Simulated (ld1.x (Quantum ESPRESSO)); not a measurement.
# Pseudopotential generation for manganese: TM, LDA (PW92)

Do these settings give a usable potential? It is generated, then checked for transferability, scattering, ghosts and hardness.

Program: ld1.x (Quantum ESPRESSO) 7.5. Reference atom: LDA (PW92), scalar-relativistic, spherical and spin-unpolarised. All values are calculated.

15 further runs of the same task are left out: 3 that didn't finish, 12 set aside as unsound or not needed.

### 1 The atom and the settings

The settings as typed:

```
element                        : manganese (Mn, Z = 25)
type                           : norm-conserving Troullier–Martins (Kleinman–Bylander form)
frozen core                    : [Ne]
valence charge                 : 15
reference configuration        : 3s2 3p6 3d5 4s1 4p1
partial waves                  : 3s (bound): rc 1.45 bohr; 3d (bound): rc 0.85 bohr; 3p (bound): rc 0.95 bohr
occupied shells without a wave : 4p, 4s
local potential                : the p channel
core correction                : a·sin(br)/r model core, default radius (core density twice the valence density)
```

The outer shells as boxes (Hund's rule for the drawing; the calculation is spin-unpolarised):

```
[Ne] core
3s [↑↓]
3p [↑↓][↑↓][↑↓]
3d [↑ ][↑ ][↑ ][↑ ][↑ ]
4s [↑ ]
4p [↑ ][  ][  ]
```

An earlier all-electron run gives the scale for the radii.

All-electron outer shells of the reference configuration (LDA (PW92), scalar-relativistic, ld1.x):

```
shell  level (eV)  outermost node (bohr)  outermost maximum (bohr)
   2s     -743.75                   0.08                      0.23
   2p     -631.31                      –                      0.19
   3s      -87.03                   0.34                      0.74
   3p      -56.11                   0.31                      0.75
   3d       -8.56                      –                      0.75
   4s       -6.28                   1.05                      2.44
   4p       -2.24                   1.16                      3.26
```

### 2 Generation

The input, Mn.in:

```
 &input
   title='Mn', zed=25., rel=1, dft='PW', iswitch=3,
   config='[Ar] 3d5 4s1 4p1',
   nld=3, rlderiv=1.60, eminld=-8.0, emaxld=5.0, deld=0.04
 /
 &inputp
   pseudotype=2, tm=.true., lloc=1,
   nlcc=.true.,
   file_pseudopw='Mn.UPF', file_wfcaegen='ae.wfc', file_wfcncgen='nc.wfc', file_beta='beta', file_chi='chi'
 /
3
3S  1  0   2.00   0.00  1.45  1.45  0.0
3D  3  2   5.00   0.00  0.85  0.85  0.0
3P  2  1   6.00   0.00  0.95  0.95  0.0
 &test
   configts(1)='3s2 3p6 3d5 4s1 4p1'
 /
```

The run is started by

```console
ld1.x < Mn.in > Mn.out
```

What the program wrote to Mn.out (without the banner and most projector matrices):

```text
     Program LD1 v.7.5
     --------------------------- All-electron run ----------------------------

     Mn
     scalar relativistic calculation

     atomic number is 25.00
     dft =PW   lsd =0 sic =0 latt =0  beta=0.20 tr2=1.0E-14
     Exchange-correlation= PW
                           (   1   4   0   0   0   0   0)
     mesh =1187 r(mesh) = 100.09544 a.u. xmin = -7.00 dx = 0.01250
     1 Ry =  13.60569312 eV, c = 137.03599908

     n l     nl                  e(Ry)          e(Ha)          e(eV)
     1 0     1S 1( 2.00)      -471.5841      -235.7921     -6416.2290
     2 0     2S 1( 2.00)       -54.6643       -27.3321      -743.7451
     2 1     2P 1( 6.00)       -46.4006       -23.2003      -631.3120
     3 0     3S 1( 2.00)        -6.3963        -3.1981       -87.0258
     3 1     3P 1( 6.00)        -4.1240        -2.0620       -56.1099
     3 2     3D 1( 5.00)        -0.6295        -0.3147        -8.5644
     4 0     4S 1( 1.00)        -0.4617        -0.2308        -6.2816
     4 1     4P 1( 1.00)        -0.1646        -0.0823        -2.2393

     final scf error:  8.0E-16 reached in  28 iterations

     Etot =   -2311.994649 Ry,   -1155.997324 Ha,  -31456.289693 eV

     Ekin =    2336.367446 Ry,    1168.183723 Ha,   31787.898499 eV
     Encl =   -5520.949968 Ry,   -2760.474984 Ha,  -75116.351012 eV
     Eh   =     971.932853 Ry,     485.966427 Ha,   13223.820134 eV
     Exc  =     -99.344980 Ry,     -49.672490 Ha,   -1351.657315 eV

     normalization and overlap integrals

     s(1S/1S) =  1.000000  <r> =   0.0610  <r2> =    0.0050  r(max) =   0.0400
     s(2S/2S) =  1.000000  <r> =   0.2801  <r2> =    0.0927  r(max) =   0.2331
     s(2P/2P) =  1.000000  <r> =   0.2474  <r2> =    0.0753  r(max) =   0.1885
     s(3S/3S) =  1.000000  <r> =   0.8534  <r2> =    0.8415  r(max) =   0.7361
     s(3P/3P) =  1.000000  <r> =   0.9053  <r2> =    0.9681  r(max) =   0.7547
     s(3D/3D) =  1.000000  <r> =   1.2049  <r2> =    1.9457  r(max) =   0.7547
     s(4S/4S) =  1.000000  <r> =   2.9891  <r2> =   10.3575  r(max) =   2.4440
     s(4P/4P) =  1.000000  <r> =   4.1851  <r2> =   20.7714  r(max) =   3.2580

     ------------------------ End of All-electron run ------------------------

     --------------------- Generating NC pseudopotential ---------------------

      Generating local pot.: lloc=1, matching radius rcloc =   0.9500

      Computing core charge for nlcc:

       r > 0.42 : true rho core
       r < 0.42 : rho core = a sin(br)/r    a=  40.02  b=   6.29

      Integrated core pseudo-charge :   5.57

      Wfc   3S  rcut= 1.464  Using Troullier-Martins method

      Wfc   3D  rcut= 0.845  Using Troullier-Martins method

     ------------------- End of pseudopotential generation -------------------

     [... the all-electron block is printed once more ...]


     Computing logarithmic derivative in   1.60784
     Computing logarithmic derivative in   1.60784
     Computing the partial wave expansion
     R is outside the sphere for l=    0 j= 0.00
       no projector for channel:   1
     R is outside the sphere for l=    2 j= 0.00

     ---------------------- Testing the pseudopotential ----------------------

     Mn
     scalar relativistic calculation

     atomic number is 25.00   valence charge is 15.00
     dft =PW   lsd =0 sic =0 latt =0  beta=0.20 tr2=1.0E-14
     mesh =1187 r(mesh) = 100.09544 xmin = -7.00 dx = 0.01250

     n l     nl             e AE (Ry)        e PS (Ry)    De AE-PS (Ry)
     1 0     3S   1( 2.00)       -6.39628       -6.39628       -0.00000
     2 1     3P   1( 6.00)       -4.12400       -4.12408        0.00008
     3 2     3D   1( 5.00)       -0.62948       -0.62939       -0.00009
     2 0     4S   1( 1.00)       -0.46169       -0.49569        0.03400  !
     3 1     4P   1( 1.00)       -0.16458       -0.16517        0.00059

     eps = 6.2E-15  iter = 14

     Etot =   -2311.994649 Ry,   -1155.997324 Ha,  -31456.289693 eV
     Etotps =  -221.242190 Ry,    -110.621095 Ha,   -3010.153338 eV

     Ekin =     108.706382 Ry,      54.353191 Ha,    1479.025676 eV
     Encl =    -454.468488 Ry,    -227.234244 Ha,   -6183.358780 eV
     Ehrt =     174.204013 Ry,      87.102007 Ha,    2370.166344 eV
     Ecxc =     -36.629833 Ry,     -18.314916 Ha,    -498.374265 eV
     (Ecc =     -11.525946 Ry,      -5.762973 Ha,    -156.818482 eV)
     Epseu=     -13.054264 Ry,      -6.527132 Ha,    -177.612311 eV

     ---------------------- End of pseudopotential test ----------------------
```

Run time: 2.1 s. Hardware: 1 thread, shared host. (Generation and the later configuration tests together.)

All-electron and pseudo partial waves u(r) = r·R(r), from the program's wave files:

```
r (bohr)    3p AE   3p PS
   0.072  -0.3751  0.0257
   0.145  -0.5925  0.1019
   0.217  -0.4492  0.2200
   0.290  -0.1166  0.3729
   0.362   0.2492  0.5426
   0.435   0.5762  0.7171
   0.507   0.8234  0.8743
   0.580   0.9931  1.0023
   0.652   1.0892  1.0866
   0.725   1.1285  1.1258
   0.798   1.1237  1.1230
   0.870   1.0887  1.0886
   0.942   1.0336  1.0336
   1.015   0.9654  0.9654
   1.088   0.8908  0.8908
   1.160   0.8151  0.8151
   1.232   0.7403  0.7403
   1.305   0.6672  0.6672
   1.378   0.5982  0.5982
   1.450   0.5349  0.5349
   1.522   0.4766  0.4766
   1.595   0.4227  0.4227
   1.668   0.3739  0.3739
   1.740   0.3305  0.3305
   1.812   0.2916  0.2916
   1.885   0.2564  0.2564
```

(Continued in part 2 of 2.)
